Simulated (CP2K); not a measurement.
**C2H7InO (InH2(OEt)): a chain of runs**

Aim: a geometry optimisation (GFN0-xTB), then a structure relaxation (GFN0-xTB), then a geometry optimisation (GFN0-xTB), then a structure relaxation (GFN0-xTB), then a structure relaxation (GFN0-xTB), then a geometry optimisation (GFN0-xTB) of C2H7InO (InH2(OEt)). 

Program for the calculation: CP2K 2026.2.

3 further runs of the same task are left out: 2 that didn't finish, 1 set aside as unsound or not needed.

### 1 Starting point

C2H7InO: 11 atoms, total charge 0, spin state singlet. SMILES: `[H][In]([H])[O]CC`. 

Bond lengths: In1–O4 1.951 Å, O4–C5 1.401 Å, C5–C6 1.525 Å, In1–H2 1.690 Å, In1–H3 1.712 Å, C5–H7 1.100 Å, C5–H8 1.099 Å, C6–H9 1.088 Å, C6–H10 1.095 Å, C6–H11 1.095 Å. Some angles: In1–O4–C5 131.8°, O4–C5–C6 112.9°, H2–In1–O4 106.4°, H3–In1–O4 126.6°, O4–C5–H7 108.4°, O4–C5–H8 108.5°, C6–C5–H7 109.5°, C6–C5–H8 109.5°, C5–C6–H9 110.6°, C5–C6–H10 109.4°.

### 2 A geometry optimisation at GFN0-xTB (held atoms (5, 4), held value 1.4012 angstrom, restraint k 0.5 a.u.) (run 1)

Contents of molecule.xyz:

```xyz
11

In     1.022884     1.571354    -0.942412
H      2.581184     2.170854    -1.205772
H     -0.446796     2.234664    -1.517332
O      1.228044    -0.030036     0.153708
C      0.291700    -0.937290     0.667040
C     -1.142010    -0.598410     0.271330
H      0.545130    -1.942770     0.300760
H      0.377950    -0.943770     1.762960
H     -1.836730    -1.325980     0.686290
H     -1.395220     0.399430     0.643580
H     -1.226110    -0.598030    -0.820170
```

Contents of qs.inp:

```
&GLOBAL
  PROJECT_NAME qs
  RUN_TYPE GEO_OPT
  PRINT_LEVEL LOW
&END

&FORCE_EVAL
  METHOD QUICKSTEP
  &DFT
    CHARGE 0
    MULTIPLICITY 1
    &QS
      METHOD XTB
      EPS_DEFAULT 1.0E-10
      &XTB
        GFN_TYPE 0
        CHECK_ATOMIC_CHARGES F
      &END
    &END
    &POISSON
      PERIODIC NONE
      POISSON_SOLVER ANALYTIC
    &END
    &SCF
      SCF_GUESS ATOMIC
      EPS_SCF 1.0E-07
      MAX_SCF 150
      ADDED_MOS 4
      &DIAGONALIZATION
        ALGORITHM STANDARD
      &END
      &MIXING
        METHOD DIRECT_P_MIXING
        ALPHA 0.4
      &END
    &END
    &PRINT
      &MOMENTS
        PERIODIC F
        REFERENCE COM
        MAX_MOMENT 1
      &END
      &MULLIKEN OFF
      &END
      &HIRSHFELD OFF
      &END
    &END
  &END
  &SUBSYS
    &CELL
      ABC [angstrom] 20.4 20.2 19.3
      PERIODIC NONE
    &END
    &TOPOLOGY
      COORD_FILE_NAME molecule.xyz
      COORD_FILE_FORMAT XYZ
      &CENTER_COORDINATES
      &END
    &END
    &COLVAR
      &DISTANCE
        ATOMS 5 4
      &END
    &END
  &END
&END

&MOTION
  &GEO_OPT
    OPTIMIZER BFGS
    MAX_ITER 100
    MAX_FORCE 0.001
    RMS_FORCE 6.7E-04
  &END
  &CONSTRAINT
    &COLLECTIVE
      COLVAR 1
      INTERMOLECULAR T
      TARGET [angstrom] 1.4012
      &RESTRAINT
        K 0.5
      &END
    &END
  &END
  &PRINT
    &TRAJECTORY
      &EACH
        GEO_OPT 1
      &END
    &END
    &FORCES ON
      &EACH
        GEO_OPT 1
      &END
    &END
    &RESTART OFF
    &END
    &RESTART_HISTORY OFF
    &END
  &END
&END
```

The run is started by

```
OMP_NUM_THREADS=1 cp2k.psmp -i qs.inp > qs.out 2>&1
```

Output:

```text
CP2K| version string:                                       CP2K version 2026.2
[...]
 GLOBAL| Method name                                                        CP2K
[...]
 GLOBAL| Run type                                                        GEO_OPT
[...]
                             - Atoms:                                         11
[...]
                             - Spherical basis functions:                     35
[...]
 Number of electrons:                                                         24
[...]
 ENERGY| Total FORCE_EVAL ( QS ) energy [hartree]            -12.668859647623670
[...]
 OPT| Step number                                                              0
[...]
 OPT| Total energy [hartree]                                      -12.6688596476
[...]
 OPT| Step number                                                             14
[...]
 OPT| Total energy [hartree]                                      -12.6694787233
[...]
 OPT| Step number                                                             15
[...]
 OPT| Total energy [hartree]                                      -12.6694790778
[...]
 ***                    GEOMETRY OPTIMIZATION COMPLETED                      ***
[...]
 TB_DIPOLE| Moment [Debye]         -1.63126201       1.49016083      -1.17168385
 TB_DIPOLE| Derivative [a.u.]       0.00000000       0.00000000       0.00000000
 ENERGY| Total FORCE_EVAL ( QS ) energy [hartree]            -12.669479077826564
[...]
```

Run time: 1.1 s. Hardware: 1 thread of Intel Xeon Platinum 8488C (Sapphire Rapids), shared host; peak memory 0.19 GiB.

The path in brief:

```csv
step,energy from the first frame kept (eV)
1,0.0000
2,-0.0038
3,-0.0045
4,-0.0050
5,-0.0054
6,-0.0057
7,-0.0059
8,-0.0059
9,-0.0060
10,-0.0060
11,-0.0060
12,-0.0060
13,-0.0061
14,-0.0061
15,-0.0061
16,-0.0061
```

After the run. Bond lengths: In1–O4 1.950 Å, O4–C5 1.403 Å, C5–C6 1.513 Å, In1–H2 1.697 Å, In1–H3 1.686 Å, C5–H7 1.099 Å, C5–H8 1.099 Å, C6–H9 1.089 Å, C6–H10 1.094 Å, C6–H11 1.094 Å. Some angles: In1–O4–C5 134.1°, O4–C5–C6 110.8°, H2–In1–O4 105.6°, H3–In1–O4 128.8°, O4–C5–H7 110.2°, O4–C5–H8 110.2°, C6–C5–H7 108.8°, C6–C5–H8 108.8°, C5–C6–H9 111.6°, C5–C6–H10 109.4°.

### 3 A structure relaxation at GFN0-xTB (held atoms (5, 4), held value 1.7515 angstrom, restraint k 0.5 a.u.) (run 2)

Contents of molecule.xyz:

```xyz
11

In     1.256971     1.798168    -1.070746
H      2.815271     2.397668    -1.334106
H     -0.212709     2.461478    -1.645666
O      1.462131     0.196778     0.025374
C      0.291700    -0.937290     0.667040
C     -1.142010    -0.598410     0.271330
H      0.545130    -1.942770     0.300760
H      0.377950    -0.943770     1.762960
H     -1.836730    -1.325980     0.686290
H     -1.395220     0.399430     0.643580
H     -1.226110    -0.598030    -0.820170
```

Contents of job.inp:

```
&GLOBAL
    PROJECT job
    RUN_TYPE GEO_OPT
    PRINT_LEVEL LOW
&END
&FORCE_EVAL
    METHOD Quickstep
    &DFT
        CHARGE 0
        MULTIPLICITY 1
        &QS
            METHOD XTB
            EPS_DEFAULT 1.0E-10
            &XTB
                GFN_TYPE 0
                CHECK_ATOMIC_CHARGES F
            &END
        &END
        &POISSON
            PERIODIC NONE
            POISSON_SOLVER ANALYTIC
        &END
        &SCF
            SCF_GUESS ATOMIC
            EPS_SCF 1.0E-07
            MAX_SCF 150
            ADDED_MOS 4
            &DIAGONALIZATION
                ALGORITHM STANDARD
            &END
            &MIXING
                METHOD DIRECT_P_MIXING
                ALPHA 0.4
            &END
        &END
        &PRINT
            &MOMENTS
                PERIODIC F
                REFERENCE COM
                MAX_MOMENT 1
            &END
            &MULLIKEN OFF
            &END
            &HIRSHFELD OFF
            &END
        &END
    &END
    &SUBSYS
        &CELL
            ABC [angstrom] 20.7 20.4 19.4
            PERIODIC NONE
        &END
        &TOPOLOGY
            COORD_FILE_NAME molecule.xyz
            COORD_FILE_FORMAT XYZ
            &CENTER_COORDINATES
            &END
        &END
        &COLVAR
            &DISTANCE
                ATOMS 5 4
            &END
        &END
    &END
&END
&MOTION
    &GEO_OPT
        OPTIMIZER BFGS
        MAX_ITER 100
        MAX_FORCE 0.001
        RMS_FORCE 6.7E-04
    &END
    &CONSTRAINT
        &COLLECTIVE
            COLVAR 1
            INTERMOLECULAR T
            TARGET [angstrom] 1.7515
            &RESTRAINT
                K 0.5
            &END
        &END
    &END
    &PRINT
        &TRAJECTORY
            &EACH
                GEO_OPT 1
            &END
        &END
        &FORCES ON
            &EACH
                GEO_OPT 1
            &END
        &END
        &RESTART OFF
        &END
        &RESTART_HISTORY OFF
        &END
    &END
&END
```

The run is started by

```
OMP_NUM_THREADS=1 cp2k.psmp job.inp > job.out
```

Output:

```text
CP2K| version string:                                       CP2K version 2026.2
[...]
 GLOBAL| Method name                                                        CP2K
[...]
 GLOBAL| Run type                                                        GEO_OPT
[...]
                             - Atoms:                                         11
[...]
                             - Spherical basis functions:                     35
[...]
 Number of electrons:                                                         24
[...]
 ENERGY| Total FORCE_EVAL ( QS ) energy [hartree]            -12.625992673509023
[...]
 OPT| Step number                                                              0
[...]
 OPT| Total energy [hartree]                                      -12.6259926735
[...]
 OPT| Step number                                                             22
[...]
 OPT| Total energy [hartree]                                      -12.6328228693
[...]
 OPT| Step number                                                             23
[...]
 OPT| Total energy [hartree]                                      -12.6328229013
[...]
 ***                    GEOMETRY OPTIMIZATION COMPLETED                      ***
[...]
 TB_DIPOLE| Moment [Debye]         -3.13640642       0.40066475      -0.59632209
 TB_DIPOLE| Derivative [a.u.]       0.00000000       0.00000000       0.00000000
 ENERGY| Total FORCE_EVAL ( QS ) energy [hartree]            -12.632822901316164
[...]
```

It took 1.1 s on 1 thread of Intel Xeon Platinum 8488C (Sapphire Rapids), shared host; peak memory 0.19 GiB.

The path in brief:

```csv
step,energy from the first frame kept (eV)
1,0.0000
2,-0.3115
3,-0.3297
4,-0.3362
5,-0.3377
6,-0.3409
7,-0.3431
8,-0.3453
9,-0.3465
10,-0.3473
11,-0.3480
12,-0.3486
13,-0.3491
14,-0.3498
15,-0.3508
16,-0.3517
17,-0.3522
18,-0.3523
19,-0.3523
20,-0.3524
21,-0.3524
22,-0.3524
23,-0.3524
24,-0.3524
```

After the run. Bond lengths: In1–O4 1.959 Å, C5–C6 1.483 Å, In1–H2 1.699 Å, In1–H3 1.686 Å, C5–H7 1.085 Å, C5–H8 1.085 Å, C6–H9 1.092 Å, C6–H10 1.094 Å, C6–H11 1.094 Å. Some angles: H2–In1–O4 105.9°, H3–In1–O4 129.6°, C5–C6–H9 109.5°, C5–C6–H10 110.4°, C5–C6–H11 110.4°, C6–C5–H7 114.4°, C6–C5–H8 114.4°, H2–In1–H3 124.5°, H9–C6–H10 108.6°, H9–C6–H11 108.6°. A long bond or contact: O4–C5 1.719 Å.

### 4 A structure relaxation at GFN0-xTB (held atoms (5, 4), held value 2.1018 angstrom, restraint k 0.5 a.u.) (run 3)

Contents of molecule.xyz:

```xyz
11

In     1.491057     2.024981    -1.199079
H      3.049357     2.624481    -1.462439
H      0.021377     2.688291    -1.773999
O      1.696217     0.423591    -0.102959
C      0.291700    -0.937290     0.667040
C     -1.142010    -0.598410     0.271330
H      0.545130    -1.942770     0.300760
H      0.377950    -0.943770     1.762960
H     -1.836730    -1.325980     0.686290
H     -1.395220     0.399430     0.643580
H     -1.226110    -0.598030    -0.820170
```

Contents of mol.inp:

```
&GLOBAL
    PROJECT_NAME mol
    RUN_TYPE GEO_OPT
    PRINT_LEVEL LOW
&END GLOBAL

&FORCE_EVAL
    METHOD Quickstep
    &DFT
        CHARGE 0
        MULTIPLICITY 1
        &QS
            METHOD XTB
            EPS_DEFAULT 1.0E-10
            &XTB
                GFN_TYPE 0
                CHECK_ATOMIC_CHARGES F
            &END XTB
        &END QS
        ! isolated system
        &POISSON
            PERIODIC NONE
            POISSON_SOLVER ANALYTIC
        &END POISSON
        ! self-consistent field
        &SCF
            SCF_GUESS ATOMIC
            EPS_SCF 1.0E-07
            MAX_SCF 150
            ADDED_MOS 4
            &DIAGONALIZATION
                ALGORITHM STANDARD
            &END DIAGONALIZATION
            &MIXING
                METHOD DIRECT_P_MIXING
                ALPHA 0.4
            &END MIXING
        &END SCF
        ! extra output
        &PRINT
            &MOMENTS
                PERIODIC F
                REFERENCE COM
                MAX_MOMENT 1
            &END MOMENTS
            &MULLIKEN OFF
            &END MULLIKEN
            &HIRSHFELD OFF
            &END HIRSHFELD
        &END PRINT
    &END DFT
    &SUBSYS
        &CELL
            ABC [angstrom] 20.9 20.6 19.5
            PERIODIC NONE
        &END CELL
        &TOPOLOGY
            COORD_FILE_NAME molecule.xyz
            COORD_FILE_FORMAT XYZ
            &CENTER_COORDINATES
            &END CENTER_COORDINATES
        &END TOPOLOGY
        &COLVAR
            &DISTANCE
                ATOMS 5 4
            &END DISTANCE
        &END COLVAR
    &END SUBSYS
&END FORCE_EVAL

&MOTION
    &GEO_OPT
        OPTIMIZER BFGS
        MAX_ITER 100
        MAX_FORCE 0.001
        RMS_FORCE 6.7E-04
    &END GEO_OPT
    &CONSTRAINT
        &COLLECTIVE
            COLVAR 1
            INTERMOLECULAR T
            TARGET [angstrom] 2.1018
            &RESTRAINT
                K 0.5
            &END RESTRAINT
        &END COLLECTIVE
    &END CONSTRAINT
    &PRINT
        &TRAJECTORY
            &EACH
                GEO_OPT 1
            &END EACH
        &END TRAJECTORY
        &FORCES ON
            &EACH
                GEO_OPT 1
            &END EACH
        &END FORCES
        &RESTART OFF
        &END RESTART
        &RESTART_HISTORY OFF
        &END RESTART_HISTORY
    &END PRINT
&END MOTION
```

The run is started by

```
OMP_NUM_THREADS=1 cp2k.psmp -i mol.inp -o mol.out
```

Output:

```text
CP2K| version string:                                       CP2K version 2026.2
[...]
 GLOBAL| Method name                                                        CP2K
[...]
 GLOBAL| Run type                                                        GEO_OPT
[...]
                             - Atoms:                                         11
[...]
                             - Spherical basis functions:                     35
[...]
 Number of electrons:                                                         24
[...]
 ENERGY| Total FORCE_EVAL ( QS ) energy [hartree]            -12.595914635853957
[...]
 OPT| Step number                                                              0
[...]
 OPT| Total energy [hartree]                                      -12.5959146359
[...]
 OPT| Step number                                                             27
[...]
 OPT| Total energy [hartree]                                      -12.6139970062
[...]
 OPT| Step number                                                             28
[...]
 OPT| Total energy [hartree]                                      -12.6139975644
[...]
 ***                    GEOMETRY OPTIMIZATION COMPLETED                      ***
[...]
 TB_DIPOLE| Moment [Debye]         -6.26980490      -2.22840820       0.85137853
 TB_DIPOLE| Derivative [a.u.]       0.00000000       0.00000000       0.00000000
 ENERGY| Total FORCE_EVAL ( QS ) energy [hartree]            -12.613997564394930
[...]
```

Wall time 1.2 s (1 thread of Intel Xeon Platinum 8488C (Sapphire Rapids), shared host); peak memory 0.18 GiB.

Step by step:

```csv
step,energy from the first frame kept (eV)
1,0.0000
3,-0.8467
5,-1.0292
7,-1.0398
9,-1.0419
11,-1.0441
13,-1.0468
15,-1.0496
17,-1.0530
19,-1.0562
21,-1.0595
23,-1.0613
25,-1.0620
27,-1.0621
29,-1.0622
```

After the run. Bond lengths: In1–O4 1.951 Å, C5–C6 1.450 Å, In1–H2 1.704 Å, In1–H3 1.692 Å, C5–H7 1.079 Å, C5–H8 1.079 Å, C6–H9 1.096 Å, C6–H10 1.093 Å, C6–H11 1.093 Å. Some angles: H2–In1–O4 110.8°, H3–In1–O4 127.2°, C5–C6–H9 106.1°, C5–C6–H10 112.0°, C5–C6–H11 112.0°, C6–C5–H7 119.4°, C6–C5–H8 119.4°, H2–In1–H3 121.9°, H9–C6–H10 108.0°, H9–C6–H11 108.0°. A long bond or contact: O4–C5 2.089 Å.

### 5 A geometry optimisation at GFN0-xTB (held atoms (5, 4), held value 2.4521 angstrom, restraint k 0.5 a.u.) (run 4)

Contents of molecule.xyz:

```xyz
11

In     1.725143     2.251795    -1.327412
H      3.283443     2.851295    -1.590772
H      0.255463     2.915105    -1.902332
O      1.930303     0.650405    -0.231292
C      0.291700    -0.937290     0.667040
C     -1.142010    -0.598410     0.271330
H      0.545130    -1.942770     0.300760
H      0.377950    -0.943770     1.762960
H     -1.836730    -1.325980     0.686290
H     -1.395220     0.399430     0.643580
H     -1.226110    -0.598030    -0.820170
```

Contents of molecule.inp:

```
&GLOBAL
  PROJECT molecule
  RUN_TYPE GEO_OPT
  PRINT_LEVEL LOW
&END GLOBAL
&FORCE_EVAL
  METHOD Quickstep
  &DFT
    &QS
      METHOD XTB
      EPS_DEFAULT 1.0E-10
      &XTB
        GFN_TYPE 0
        CHECK_ATOMIC_CHARGES F
      &END XTB
    &END QS
    &POISSON
      PERIODIC NONE
      POISSON_SOLVER ANALYTIC
    &END POISSON
    &SCF
      SCF_GUESS ATOMIC
      EPS_SCF 1.0E-07
      MAX_SCF 150
      ADDED_MOS 4
      &DIAGONALIZATION
        ALGORITHM STANDARD
      &END DIAGONALIZATION
      &MIXING
        METHOD DIRECT_P_MIXING
        ALPHA 0.4
      &END MIXING
    &END SCF
    &PRINT
      &MOMENTS
        PERIODIC F
        REFERENCE COM
        MAX_MOMENT 1
      &END MOMENTS
      &MULLIKEN OFF
      &END MULLIKEN
      &HIRSHFELD OFF
      &END HIRSHFELD
    &END PRINT
  &END DFT
  &SUBSYS
    &CELL
      ABC 21.1 20.9 19.7
      PERIODIC NONE
    &END CELL
    &TOPOLOGY
      COORD_FILE_NAME molecule.xyz
      COORD_FILE_FORMAT XYZ
      &CENTER_COORDINATES
      &END CENTER_COORDINATES
    &END TOPOLOGY
    &COLVAR
      &DISTANCE
        ATOMS 5 4
      &END DISTANCE
    &END COLVAR
  &END SUBSYS
&END FORCE_EVAL
&MOTION
  &GEO_OPT
    OPTIMIZER BFGS
    MAX_ITER 100
    MAX_FORCE 0.001
    RMS_FORCE 6.7E-04
  &END GEO_OPT
  &CONSTRAINT
    &COLLECTIVE
      COLVAR 1
      INTERMOLECULAR T
      TARGET [angstrom] 2.4521
      &RESTRAINT
        K 0.5
      &END RESTRAINT
    &END COLLECTIVE
  &END CONSTRAINT
  &PRINT
    &TRAJECTORY
      &EACH
        GEO_OPT 1
      &END EACH
    &END TRAJECTORY
    &FORCES ON
      &EACH
        GEO_OPT 1
      &END EACH
    &END FORCES
    &RESTART OFF
    &END RESTART
    &RESTART_HISTORY OFF
    &END RESTART_HISTORY
  &END PRINT
&END MOTION
```

The run is started by

```
OMP_NUM_THREADS=1 cp2k.psmp molecule.inp > molecule.out
```

Output:

```text
CP2K| version string:                                       CP2K version 2026.2
[...]
 GLOBAL| Method name                                                        CP2K
[...]
 GLOBAL| Run type                                                        GEO_OPT
[...]
                             - Atoms:                                         11
[...]
                             - Spherical basis functions:                     35
[...]
 Number of electrons:                                                         24
[...]
 ENERGY| Total FORCE_EVAL ( QS ) energy [hartree]            -12.567923701381202
[...]
 OPT| Step number                                                              0
[...]
 OPT| Total energy [hartree]                                      -12.5679237014
[...]
 OPT| Step number                                                             31
[...]
 OPT| Total energy [hartree]                                      -12.6001326732
[...]
 OPT| Step number                                                             32
[...]
 OPT| Total energy [hartree]                                      -12.6001343209
[...]
 ***                    GEOMETRY OPTIMIZATION COMPLETED                      ***
[...]
 TB_DIPOLE| Moment [Debye]         -9.84160635      -4.72530849       2.11716768
 TB_DIPOLE| Derivative [a.u.]       0.00000000       0.00000000       0.00000000
 ENERGY| Total FORCE_EVAL ( QS ) energy [hartree]            -12.600134320928422
[...]
```

Wall time 1.2 s (1 thread of Intel Xeon Platinum 8488C (Sapphire Rapids), shared host); peak memory 0.19 GiB.

The path in brief:

```csv
step,energy from the first frame kept (eV)
1,0.0000
3,-0.3663
5,-0.4141
7,-0.4224
9,-0.4236
11,-0.4238
13,-0.4241
15,-0.4246
17,-0.4268
19,-0.4307
21,-0.4235
23,-0.4373
25,-0.4387
27,-0.4393
29,-0.4399
31,-0.4401
33,-0.4402
```

After the run. Bond lengths: In1–O4 1.942 Å, C5–C6 1.423 Å, In1–H2 1.707 Å, In1–H3 1.698 Å, C5–H7 1.077 Å, C5–H8 1.077 Å, C6–H9 1.100 Å, C6–H10 1.092 Å, C6–H11 1.092 Å. Some angles: H2–In1–O4 116.6°, H3–In1–O4 123.1°, C5–C6–H9 101.9°, C5–C6–H10 113.7°, C5–C6–H11 113.7°, C6–C5–H7 120.8°, C6–C5–H8 120.8°, H2–In1–H3 120.4°, H9–C6–H10 107.2°, H9–C6–H11 107.2°. A long bond or contact: O4–C5 2.446 Å.

[end of part 1 of 2]
